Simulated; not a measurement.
# ZrS2: the cost of one run

Program: an electronic-structure code. Level of theory: DFT PBE, scalar-relativistic, plane waves, PAW. These are calculated values, not measurements.

## 1. The starting structure

The structure is hexagonal, space group P-6m2 (No. 187). The conventional cell has a = 5.049 Å, b = 5.049 Å, c = 3.089 Å, α = 90.00°, β = 90.00°, γ = 120.00°. Around Zr (site symmetry -6m2) lie 9 S at 2.92 to 3.30 Å and 2 Zr at 3.09 Å. S (site symmetry -6m2) has 3 Zr at 2.92 Å as nearest neighbours. S (site symmetry -6m2) is surrounded by 8 S at 3.09 to 3.30 Å and 6 Zr at 3.30 Å.

Structure file:

```cif
data_structure
_symmetry_space_group_name_H-M 'P-6m2'
_symmetry_Int_Tables_number 187
_cell_length_a 5.0495
_cell_length_b 5.0495
_cell_length_c 3.0892
_cell_angle_alpha 90.000
_cell_angle_beta 90.000
_cell_angle_gamma 120.000
_cell_volume 68.21
loop_
_atom_site_label
_atom_site_type_symbol
_atom_site_symmetry_multiplicity
_atom_site_Wyckoff_symbol
_atom_site_fract_x
_atom_site_fract_y
_atom_site_fract_z
_atom_site_occupancy
Zr1 Zr 1 f 0.66667 0.33333 0.50000 1
S1 S 1 b 0.00000 0.00000 0.50000 1
S2 S 1 c 0.33333 0.66667 0.00000 1
```

The cell is invented: species swapped into a database cell of In2Bi (P-6m2, No. 187), with S on the In sites and Zr on the Bi sites. Lengths come from tabulated atomic sizes and are only a guess.

## 2. The guess as it stands, on a coarse mesh

Input file input.yaml:

```yaml
crystal:
  lattice:
    - [5.04945432, 0.0, 0.0]
    - [-2.52472716, 4.37295572, 0.0]
    - [0.0, 0.0, 3.08919387]
  atoms:
    - { symbol: Zr, position: [0.66666667, 0.33333333, 0.5] }
    - { symbol: S, position: [0.0, 0.0, 0.5] }
    - { symbol: S, position: [0.33333333, 0.66666667, 0.0] }
basis:
  ecutwfc: 420
kpoints:
  mp_grid: { grid: [6, 6, 6] }
hamiltonian:
  xc: pbe
scf:
  occupations: { method: gaussian, width: 0.1 }
  lower_state_search: "off"
output:
  forces: true
  stress: true
  eigenvalues: true
```

On the command line:

```bash
$ dft run input.yaml --threads 1 --pin off --max-ram 2048MiB --backend cpu --events-out ev --progress --plain --runs-dir out
```

Q: Estimate wall time and peak memory on 1 thread of Intel Xeon 6975P-C (Granite Rapids), shared host.

About 1.4 s, with a peak of 0.39 GiB.
